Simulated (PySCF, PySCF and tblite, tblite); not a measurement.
# C₄H₃N₃S: telling isomers apart by computed NMR

Aim: see whether computed shieldings tell isomers of C₄H₃N₃S apart.

Programs: PySCF 2.14.0 with density-fitted response routines of our own, and tblite 0.8.0. All values are computed, except where a source is named. Atoms count from 0 throughout.

### Step 1. The molecule as given

11 atoms, charge 0, multiplicity 1; geometry from: MMFF94s geometry. This is the first candidate.

Bonds of the start (Å): C0–C7 1.42, C0–H8 1.08, C0–N1 1.34, C3–C4 1.43, C3–C7 1.37, C4–H9 1.08, C4–N5 1.35, N1–S2 1.68, N5–N6 1.36, N6–C7 1.38, N6–H10 1.02, S2–C3 1.73.

### Step 2. GFN2-xTB relaxation, isomer A, conformer 1

The job: settings as JSON, then the geometry in Å.

```
{"job": {"xc": "GFN2-xTB", "basis": "xTB", "kind": "relax"}, "charge": 0, "multiplicity": 1}
C      1.653000    -0.589200     0.006000
N      2.406700     0.512400     0.075100
S      1.384100     1.843700     0.135300
C     -0.071700     0.910900     0.036800
C     -1.500700     0.925000     0.019000
N     -2.085100    -0.289500    -0.071000
N     -0.967600    -1.070200    -0.087300
C      0.245600    -0.420400    -0.014600
H      2.172300    -1.537100    -0.030400
H     -2.144200     1.798100     0.047500
H     -1.086900    -2.080900    -0.142500
```

Run with:

```sh
$ OMP_NUM_THREADS=1 python ens_run.py task.json out
```

This one command runs the whole study; its stages follow in the order run.

Output:

```text
step      E/eV     max force
  0    -600.29136    4.690
  1    -600.63527    1.263
  2    -600.72932    0.764
  3    -600.77427    0.559
  4    -600.77868    0.128
  5    -600.77931    0.065
  6    -600.77955    0.048
  7    -600.77970    0.021
  8    -600.77970    0.021
  9    -600.77972    0.011
 10    -600.77973    0.009
 11    -600.77973    0.011
 12    -600.77975    0.008
 13    -600.77975    0.005
 14    -600.77975    0.005
 15    -600.77975    0.006
 16    -600.77975    0.005
 17    -600.77975    0.003
```

Relaxing gained 0.488 eV and moved the atoms by 0.05 Å on average (rms).

### Step 3. Shieldings, isomer A, conformer 1: PBE0/pcSseg-1 in benzene

The job: settings as JSON, then the geometry in Å.

```
{"job": {"xc": "PBE0", "basis": "pcSseg-1", "solvent": "benzene", "kind": "nmr", "pop": true}, "charge": 0, "multiplicity": 1}
C      1.641331    -0.612520     0.003213
N      2.314382     0.500900     0.079752
S      1.366936     1.847370     0.130109
C     -0.092841     0.933754     0.046125
C     -1.495391     0.966698     0.015383
N     -1.966481    -0.260071    -0.062965
N     -0.929074    -1.104639    -0.085122
C      0.243976    -0.433679    -0.020684
H      2.175219    -1.545236    -0.034442
H     -2.158744     1.805936     0.046536
H     -1.093888    -2.095843    -0.143869
```

Output:

```text
coarse grid: 11016 points
cycle   1  E = -716.0114727817  dE =  1.940e+00  |g| = 3.363e-01  |ddm| = 3.713e+00
cycle   2  E = -715.9963045072  dE =  1.517e-02  |g| = 4.449e-01  |ddm| = 8.238e-01
cycle   3  E = -716.0375833180  dE = -4.128e-02  |g| = 8.981e-02  |ddm| = 4.159e-01
cycle   4  E = -716.0389239445  dE = -1.341e-03  |g| = 4.098e-02  |ddm| = 9.429e-02
cycle   5  E = -716.0393271345  dE = -4.032e-04  |g| = 9.554e-03  |ddm| = 4.851e-02
cycle   6  E = -716.0393430338  dE = -1.590e-05  |g| = 4.759e-03  |ddm| = 1.127e-02
cycle   7  E = -716.0393479421  dE = -4.908e-06  |g| = 8.860e-04  |ddm| = 4.757e-03
final grid: 105672 points
cycle   8  E = -716.0827477856  dE = -2.459e-05  |g| = 9.006e-03  |ddm| = 4.111e-02
cycle   9  E = -716.0827244875  dE =  2.330e-05  |g| = 1.311e-02  |ddm| = 2.216e-02
cycle  10  E = -716.0827669207  dE = -4.243e-05  |g| = 1.583e-03  |ddm| = 1.408e-02
cycle  11  E = -716.0827675669  dE = -6.462e-07  |g| = 3.329e-04  |ddm| = 1.726e-03
cycle  12  E = -716.0827675913  dE = -2.443e-08  |g| = 1.042e-04  |ddm| = 3.723e-04
cycle  13  E = -716.0827675933  dE = -2.043e-09  |g| = 5.309e-05  |ddm| = 1.285e-04
cycle  14  E = -716.0827675939  dE = -5.718e-10  |g| = 1.599e-05  |ddm| = 5.083e-05
converged SCF energy = -716.0827675939

GIAO shielding tensors (ppm)
atom      isotropic    diamagn.    paramagn.     s11        s22        s33       span
  0 C       46.784     248.666    -201.881    -35.429     37.098    138.684    174.113
  1 N      -82.878     328.985    -411.862   -299.695   -122.957    174.018    473.713
  2 S      215.008    1055.429    -840.421    -48.481    312.640    380.865    429.346
  3 C       32.174     269.616    -237.442    -11.817     -0.213    108.553    120.370
  4 C       54.457     246.154    -191.697    -29.059     47.899    144.532    173.590
  5 N      -92.373     322.563    -414.936   -314.288    -82.847    120.017    434.305
  6 N       71.907     326.822    -254.916    -25.794     87.706    153.808    179.601
  7 C       32.280     254.935    -222.654     -9.521     11.012     95.349    104.870
  8 H       23.206      28.350      -5.145     19.088     24.442     26.086      6.998
  9 H       23.720      29.435      -5.715     20.126     24.626     26.408      6.282
 10 H       21.676      32.735     -11.059     15.013     22.999     27.015     12.002
```

Wall time 16 s (1 thread of AMD EPYC 7B13, shared host).

Key values: HOMO -7.02 eV, LUMO -1.23 eV; dipole 2.22 D.

### Step 4. Boltzmann average, isomer A: properties at PBE0/pcSseg-1 in benzene

The job: settings as JSON, then the geometry in Å.

```
{"job": {"study": "conf", "smiles": "c1nsc2cn[nH]c12", "search": {"seed": 9093, "n_embed": 90, "ff_keep": 18, "window": 2.5, "nmax": 4, "temps": [250, 298.15, 350], "t_ref": 298.15, "order": 0.002}, "level": {"nmr": {"xc": "PBE0", "basis": "pcSseg-1", "solvent": "benzene"}}, "kind": "conf"}, "charge": 0, "multiplicity": 1}
C      1.641331    -0.612520     0.003213
N      2.314382     0.500900     0.079752
S      1.366936     1.847370     0.130109
C     -0.092841     0.933754     0.046125
C     -1.495391     0.966698     0.015383
N     -1.966481    -0.260071    -0.062965
N     -0.929074    -1.104639    -0.085122
C      0.243976    -0.433679    -0.020684
H      2.175219    -1.545236    -0.034442
H     -2.158744     1.805936     0.046536
H     -1.093888    -2.095843    -0.143869
```

Output:

```text
conformer  sym    E(xTB)   E(DFT)   G(298.15 K)  weight  dipole/D
    1     Cs      0.000    0.000    0.000   1.0000    2.219

mean shielding (ppm) by class
class atoms           250 K   298.15 K      350 K
  0 C  0             46.784     46.784     46.784
  1 N  1            -82.878    -82.878    -82.878
  2 S  2            215.008    215.008    215.008
  3 C  3             32.174     32.174     32.174
  4 C  4             54.457     54.457     54.457
  5 N  5            -92.373    -92.373    -92.373
  6 N  6             71.907     71.907     71.907
  7 C  7              32.28      32.28      32.28
  8 H  8             23.206     23.206     23.206
  9 H  9              23.72      23.72      23.72
 10 H  10            21.676     21.676     21.676
```

The search (ETKDG and KDG, MMFF94s, GFN2-xTB) embedded 90 structures, kept 1 distinct ones after the force field and 1 after xTB; 1 was carried on (window 2.5 kcal/mol at the search's own energies). Energies: PBE0/pcSseg-1 in benzene with D3(BJ).

Conformer by conformer (298 K):

```
no.  group  mirror pair  ΔE xTB  ΔE DFT    ΔG  weight (%)  μ (D)     A, B, C (GHz)
  1     Cs           no    0.00    0.00  0.00       100.0   2.22  4.37, 1.74, 1.25
```

Energies in kcal/mol. ΔG holds xTB vibrations and rotation, symmetry numbers and mirror pairs.

Shifts against references run at the same level (13C TMS 187.3, 1H TMS 31.70, 15N NH3 269.1 ppm of shielding), by class of atoms, at 298 K:

```
atoms                                         environment  average
   C3                         ring-fusion aromatic carbon    155.2
   C7                         ring-fusion aromatic carbon    155.1
   C0                 aromatic CH next to a ring nitrogen    140.6
   C4                 aromatic CH next to a ring nitrogen    132.9
  H10            hydrogen on a pyrrole-type ring nitrogen    10.03
   H8  hydrogen on an aromatic CH next to a ring nitrogen     8.50
   H9  hydrogen on an aromatic CH next to a ring nitrogen     7.98
   N5                  pyridine-type nitrogen of an azole    361.5
   N1                  pyridine-type nitrogen of an azole    352.0
   N6                          pyrrole-type ring nitrogen    197.2
   S2                                aromatic ring sulfur  215 (σ)
```

Effective distances for nuclear Overhauser effects, ⟨r⁻⁶⟩^(−1/6) over all pairs of two classes (Å): H8···H10 3.32.

### Step 5. GFN2-xTB relaxation, isomer B, conformer 1

The job: settings as JSON, then the geometry in Å.

```
{"job": {"xc": "GFN2-xTB", "basis": "xTB", "kind": "relax"}, "charge": 0, "multiplicity": 1}
N     -0.797200     2.982300     0.605200
C     -0.295300     1.969000     0.388000
C      0.314000     0.683600     0.140400
N      1.687600     0.590200     0.104100
C      2.014000    -0.665900    -0.133800
S      0.712000    -1.761000    -0.363300
C     -0.403600    -0.478400    -0.102300
N     -1.729100    -0.703200    -0.137200
H      3.050700    -0.992100    -0.208300
H     -2.110900    -1.636300    -0.324400
H     -2.436800     0.014500     0.005500
```

Output:

```text
step      E/eV     max force
  0    -599.92659    2.675
  1    -600.05813    1.058
  2    -600.07488    0.937
  3    -600.07610    1.137
  4    -600.08645    0.253
  5    -600.09069    0.208
  6    -600.09475    0.253
  7    -600.09651    0.128
  8    -600.09793    0.126
  9    -600.09915    0.134
 10    -600.10029    0.139
 11    -600.10149    0.120
 12    -600.10277    0.122
 13    -600.10407    0.153
 14    -600.10538    0.120
 15    -600.10659    0.086
 16    -600.10743    0.073
 17    -600.10788    0.066
 18    -600.10815    0.050
 19    -600.10843    0.063
 20    -600.10888    0.070
 21    -600.10944    0.070
 22    -600.10996    0.062
 23    -600.11035    0.051
 24    -600.11065    0.048
 25    -600.11089    0.042
 26    -600.11106    0.034
 27    -600.11106    0.034
 28    -600.11111    0.032
 29    -600.11116    0.147
 30    -600.11125    0.048
 31    -600.11127    0.018
 32    -600.11129    0.012
 33    -600.11132    0.021
 34    -600.11133    0.009
 35    -600.11133    0.008
 36    -600.11134    0.011
 37    -600.11135    0.011
 38    -600.11136    0.015
 39    -600.11140    0.021
 40    -600.11146    0.035
 41    -600.11157    0.060
 42    -600.11172    0.074
 43    -600.11201    0.066
 44    -600.11253    0.094
 45    -600.11287    0.100
 46    -600.11363    0.139
 47    -600.11425    0.110
 48    -600.11501    0.088
 49    -600.11547    0.091
 50    -600.11619    0.093
 51    -600.11659    0.070
 52    -600.11687    0.049
 53    -600.11702    0.040
 54    -600.11719    0.030
 55    -600.11728    0.023
 56    -600.11734    0.020
 57    -600.11738    0.016
 58    -600.11741    0.017
 59    -600.11745    0.021
 60    -600.11751    0.025
 61    -600.11758    0.024
 62    -600.11762    0.017
 63    -600.11764    0.008
 64    -600.11765    0.007
 65    -600.11765    0.008
 66    -600.11766    0.008
 67    -600.11767    0.007
 68    -600.11767    0.006
 69    -600.11767    0.006
 70    -600.11768    0.009
 71    -600.11769    0.010
 72    -600.11770    0.008
 73    -600.11771    0.005
 74    -600.11771    0.003
```

Relaxing gained 0.191 eV and moved the atoms by 0.10 Å on average (rms).

### Step 6. Shieldings, isomer B, conformer 1: PBE0/pcSseg-1 in benzene

The job: settings as JSON, then the geometry in Å.

```
{"job": {"xc": "PBE0", "basis": "pcSseg-1", "solvent": "benzene", "kind": "nmr", "pop": false}, "charge": 0, "multiplicity": 1}
N     -0.906474     2.874408     0.561113
C     -0.324400     1.900699     0.384187
C      0.312867     0.674480     0.147443
N      1.667002     0.547572     0.095184
C      2.033951    -0.643387    -0.146213
S      0.725032    -1.803586    -0.347255
C     -0.389461    -0.505730    -0.068489
N     -1.731315    -0.688892    -0.007395
H      3.051829    -0.963083    -0.229334
H     -2.124091    -1.525763    -0.402070
H     -2.309515     0.135951    -0.013134
```

Output:

```text
coarse grid: 11016 points
cycle   1  E = -715.9947137477  dE =  1.672e+00  |g| = 4.904e-01  |ddm| = 3.643e+00
cycle   2  E = -715.8575997262  dE =  1.371e-01  |g| = 9.319e-01  |ddm| = 1.491e+00
cycle   3  E = -716.0526425026  dE = -1.950e-01  |g| = 1.033e-01  |ddm| = 9.626e-01
cycle   4  E = -716.0537897464  dE = -1.147e-03  |g| = 7.520e-02  |ddm| = 1.357e-01
cycle   5  E = -716.0550001370  dE = -1.210e-03  |g| = 1.782e-02  |ddm| = 7.179e-02
cycle   6  E = -716.0550611961  dE = -6.106e-05  |g| = 5.300e-03  |ddm| = 1.773e-02
cycle   7  E = -716.0550671642  dE = -5.968e-06  |g| = 1.312e-03  |ddm| = 5.543e-03
final grid: 105672 points
cycle   8  E = -716.0995319729  dE = -2.117e-05  |g| = 8.643e-03  |ddm| = 3.143e-02
cycle   9  E = -716.0995128586  dE =  1.911e-05  |g| = 1.244e-02  |ddm| = 1.903e-02
cycle  10  E = -716.0995489239  dE = -3.607e-05  |g| = 1.322e-03  |ddm| = 1.192e-02
cycle  11  E = -716.0995492860  dE = -3.622e-07  |g| = 4.052e-04  |ddm| = 1.310e-03
cycle  12  E = -716.0995493164  dE = -3.032e-08  |g| = 1.753e-04  |ddm| = 3.992e-04
cycle  13  E = -716.0995493225  dE = -6.128e-09  |g| = 6.076e-05  |ddm| = 1.663e-04
cycle  14  E = -716.0995493233  dE = -7.649e-10  |g| = 1.628e-05  |ddm| = 6.745e-05
converged SCF energy = -716.0995493233

GIAO shielding tensors (ppm)
atom      isotropic    diamagn.    paramagn.     s11        s22        s33       span
  0 N      -46.804     342.336    -389.140   -224.159   -127.242    210.989    435.148
  1 C       66.267     257.789    -191.522    -45.596    -42.911    287.306    332.902
  2 C       81.775     253.080    -171.305     41.067     95.526    108.731     67.664
  3 N      -87.641     327.717    -415.358   -377.532    -96.834    211.443    588.975
  4 C       49.587     257.028    -207.441    -22.709     67.338    104.130    126.839
  5 S      251.431    1055.832    -804.402     81.452    327.627    345.213    263.761
  6 C       14.352     255.963    -241.611    -55.278    -11.489    109.823    165.101
  7 N      186.743     319.619    -132.877    127.396    206.648    226.184     98.788
  8 H       24.364      28.962      -4.597     20.724     23.885     28.484      7.759
  9 H       26.616      30.069      -3.453     18.992     25.417     35.438     16.446
 10 H       26.583      31.870      -5.287     19.498     26.383     33.868     14.370
```

It took 14 s on 1 thread of AMD EPYC 7B13, shared host.

This run: HOMO -6.61 eV, LUMO -0.99 eV; dipole 6.77 D.

### Step 7. The ensemble, isomer B: properties at PBE0/pcSseg-1 in benzene

The job: settings as JSON, then the geometry in Å.

```
{"job": {"study": "conf", "smiles": "N#Cc1ncsc1N", "search": {"seed": 9093, "n_embed": 90, "ff_keep": 18, "window": 2.5, "nmax": 4, "temps": [250, 298.15, 350], "t_ref": 298.15, "order": 0.002}, "level": {"nmr": {"xc": "PBE0", "basis": "pcSseg-1", "solvent": "benzene"}}, "kind": "conf"}, "charge": 0, "multiplicity": 1}
N     -0.906474     2.874408     0.561113
C     -0.324400     1.900699     0.384187
C      0.312867     0.674480     0.147443
N      1.667002     0.547572     0.095184
C      2.033951    -0.643387    -0.146213
S      0.725032    -1.803586    -0.347255
C     -0.389461    -0.505730    -0.068489
N     -1.731315    -0.688892    -0.007395
H      3.051829    -0.963083    -0.229334
H     -2.124091    -1.525763    -0.402070
H     -2.309515     0.135951    -0.013134
```

Output:

```text
conformer  sym    E(xTB)   E(DFT)   G(298.15 K)  weight  dipole/D
    1     C1      0.000    0.000    0.000   1.0000    6.768

mean shielding (ppm) by class
class atoms           250 K   298.15 K      350 K
  0 N  0            -46.804    -46.804    -46.804
  1 C  1             66.267     66.267     66.267
  2 C  2             81.775     81.775     81.775
  3 N  3            -87.641    -87.641    -87.641
  4 C  4             49.587     49.587     49.587
  5 S  5            251.431    251.431    251.431
  6 C  6             14.352     14.352     14.352
  7 N  7            186.743    186.743    186.743
  8 H  8             24.364     24.364     24.364
  9 H  9,10          26.599     26.599     26.599
```

The search (ETKDG and KDG, MMFF94s, GFN2-xTB) embedded 90 structures, kept 1 distinct ones after the force field and 1 after xTB; 1 was carried on (window 2.5 kcal/mol at the search's own energies). Energies: PBE0/pcSseg-1 in benzene with D3(BJ).

The conformers at 298 K:

```
no.  group  mirror pair  ΔE xTB  ΔE DFT    ΔG  weight (%)  μ (D)  S5–C6–N7–H9 (°)     A, B, C (GHz)
  1     C1           no    0.00    0.00  0.00       100.0   6.77              -19  3.45, 1.53, 1.06
```

Energies in kcal/mol. ΔG holds xTB vibrations and rotation, symmetry numbers and mirror pairs.

Shifts against references run at the same level (13C TMS 187.3, 1H TMS 31.70, 15N NH3 269.1 ppm of shielding), by class of atoms, at 298 K:

```
  atoms                                              environment  average
     C6                         aromatic carbon bearing nitrogen    173.0
     C4                 aromatic CH between two ring heteroatoms    137.7
     C1                                           nitrile carbon    121.1
     C2      substituted aromatic carbon next to a ring nitrogen    105.6
     H8  hydrogen on an aromatic CH between two ring heteroatoms     7.34
H9, H10                     hydrogen on an aniline-type nitrogen     5.11
     N3                       pyridine-type nitrogen of an azole    356.7
     N0                                         nitrile nitrogen    315.9
     N7                                    aniline-type nitrogen     82.4
     S5                                     aromatic ring sulfur  251 (σ)
```

### Step 8. GFN2-xTB relaxation, isomer C, conformer 1

The job: settings as JSON, then the geometry in Å.

```
{"job": {"xc": "GFN2-xTB", "basis": "xTB", "kind": "relax"}, "charge": 0, "multiplicity": 1}
C     -2.465900    -0.866200     0.319800
C     -1.102800    -0.395500     0.143100
C      0.043200    -0.024100     0.018300
C      1.373500     0.438800    -0.157000
N      1.640000     1.786400    -0.238600
N      2.939800     1.981500    -0.395000
S      3.729500     0.503700    -0.402000
N      2.373100    -0.455900    -0.202200
H     -2.507100    -1.957800     0.391000
H     -3.099000    -0.556500    -0.522000
H     -2.918800    -0.451700     1.230800
```

Output:

```text
step      E/eV     max force
  0    -598.91215    3.053
  1    -599.15318    1.327
  2    -599.18293    1.762
  3    -599.18651    1.516
  4    -599.20142    0.141
  5    -599.20265    0.121
  6    -599.20552    0.147
  7    -599.20636    0.124
  8    -599.20718    0.048
  9    -599.20740    0.034
 10    -599.20740    0.034
 11    -599.20747    0.044
 12    -599.20750    0.122
 13    -599.20759    0.017
 14    -599.20760    0.011
 15    -599.20761    0.009
 16    -599.20762    0.011
 17    -599.20762    0.009
 18    -599.20763    0.006
 19    -599.20763    0.006
 20    -599.20764    0.006
 21    -599.20764    0.006
 22    -599.20765    0.006
 23    -599.20765    0.005
 24    -599.20765    0.006
 25    -599.20766    0.005
 26    -599.20766    0.006
 27    -599.20766    0.006
 28    -599.20767    0.004
 29    -599.20767    0.004
```

Relaxing gained 0.296 eV and moved the atoms by 0.04 Å on average (rms).

### Step 9. Shieldings, isomer C, conformer 1: PBE0/pcSseg-1 in benzene

The job: settings as JSON, then the geometry in Å.

```
{"job": {"xc": "PBE0", "basis": "pcSseg-1", "solvent": "benzene", "kind": "nmr", "pop": false}, "charge": 0, "multiplicity": 1}
C     -2.461731    -0.862162     0.319553
C     -1.106404    -0.406850     0.154482
C      0.024371    -0.018752     0.014584
C      1.343709     0.431852    -0.146593
N      1.654157     1.745982    -0.245815
N      2.890410     1.935416    -0.384140
S      3.711522     0.497250    -0.396979
N      2.383655    -0.389592    -0.213679
H     -2.485105    -1.949310     0.386496
H     -3.063405    -0.543145    -0.531136
H     -2.885754    -0.438019     1.229423
```

Output:

```text
coarse grid: 11016 points
cycle   1  E = -715.9158754548  dE =  1.705e+00  |g| = 4.564e-01  |ddm| = 3.987e+00
cycle   2  E = -715.9051114537  dE =  1.076e-02  |g| = 4.959e-01  |ddm| = 9.367e-01
cycle   3  E = -715.9592638240  dE = -5.415e-02  |g| = 1.357e-01  |ddm| = 5.521e-01
cycle   4  E = -715.9627038106  dE = -3.440e-03  |g| = 4.890e-02  |ddm| = 1.543e-01
cycle   5  E = -715.9631677767  dE = -4.640e-04  |g| = 1.695e-02  |ddm| = 5.069e-02
cycle   6  E = -715.9632276537  dE = -5.988e-05  |g| = 5.916e-03  |ddm| = 1.914e-02
cycle   7  E = -715.9632354746  dE = -7.821e-06  |g| = 1.828e-03  |ddm| = 6.336e-03
final grid: 105672 points
cycle   8  E = -716.0092971862  dE = -1.499e-05  |g| = 9.717e-03  |ddm| = 8.175e-02
cycle   9  E = -716.0092599067  dE =  3.728e-05  |g| = 1.565e-02  |ddm| = 2.445e-02
cycle  10  E = -716.0093184416  dE = -5.853e-05  |g| = 2.273e-03  |ddm| = 1.648e-02
cycle  11  E = -716.0093196444  dE = -1.203e-06  |g| = 4.819e-04  |ddm| = 1.982e-03
cycle  12  E = -716.0093196945  dE = -5.015e-08  |g| = 1.299e-04  |ddm| = 4.822e-04
cycle  13  E = -716.0093196976  dE = -3.111e-09  |g| = 6.334e-05  |ddm| = 1.510e-04
cycle  14  E = -716.0093196984  dE = -7.733e-10  |g| = 2.233e-05  |ddm| = 7.743e-05
converged SCF energy = -716.0093196984

GIAO shielding tensors (ppm)
atom      isotropic    diamagn.    paramagn.     s11        s22        s33       span
  0 C      181.664     253.399     -71.735    173.892    174.021    197.077     23.185
  1 C       82.045     263.943    -181.898      1.162     10.640    234.332    233.169
  2 C      110.460     240.996    -130.536     27.371     30.978    273.032    245.662
  3 C       26.115     253.822    -227.706    -28.112     37.134     69.324     97.435
  4 N     -181.163     327.241    -508.404   -552.196   -177.473    186.179    738.375
  5 N     -243.599     322.629    -566.228   -661.275   -214.273    144.751    806.026
  6 S     -175.410    1058.104   -1233.514   -598.983     25.626     47.126    646.109
  7 N      -91.179     325.673    -416.852   -332.360   -160.938    219.760    552.120
  8 H       29.114      27.909       1.205     23.892     27.416     36.035     12.143
  9 H       29.103      28.001       1.103     24.248     27.093     35.969     11.720
 10 H       29.105      27.929       1.177     24.244     27.093     35.978     11.734
```

It took 13 s on 1 thread of AMD EPYC 7B13, shared host.

Key values: HOMO -7.63 eV, LUMO -2.29 eV; dipole 2.68 D.

(Continued in part 2 of 3.)
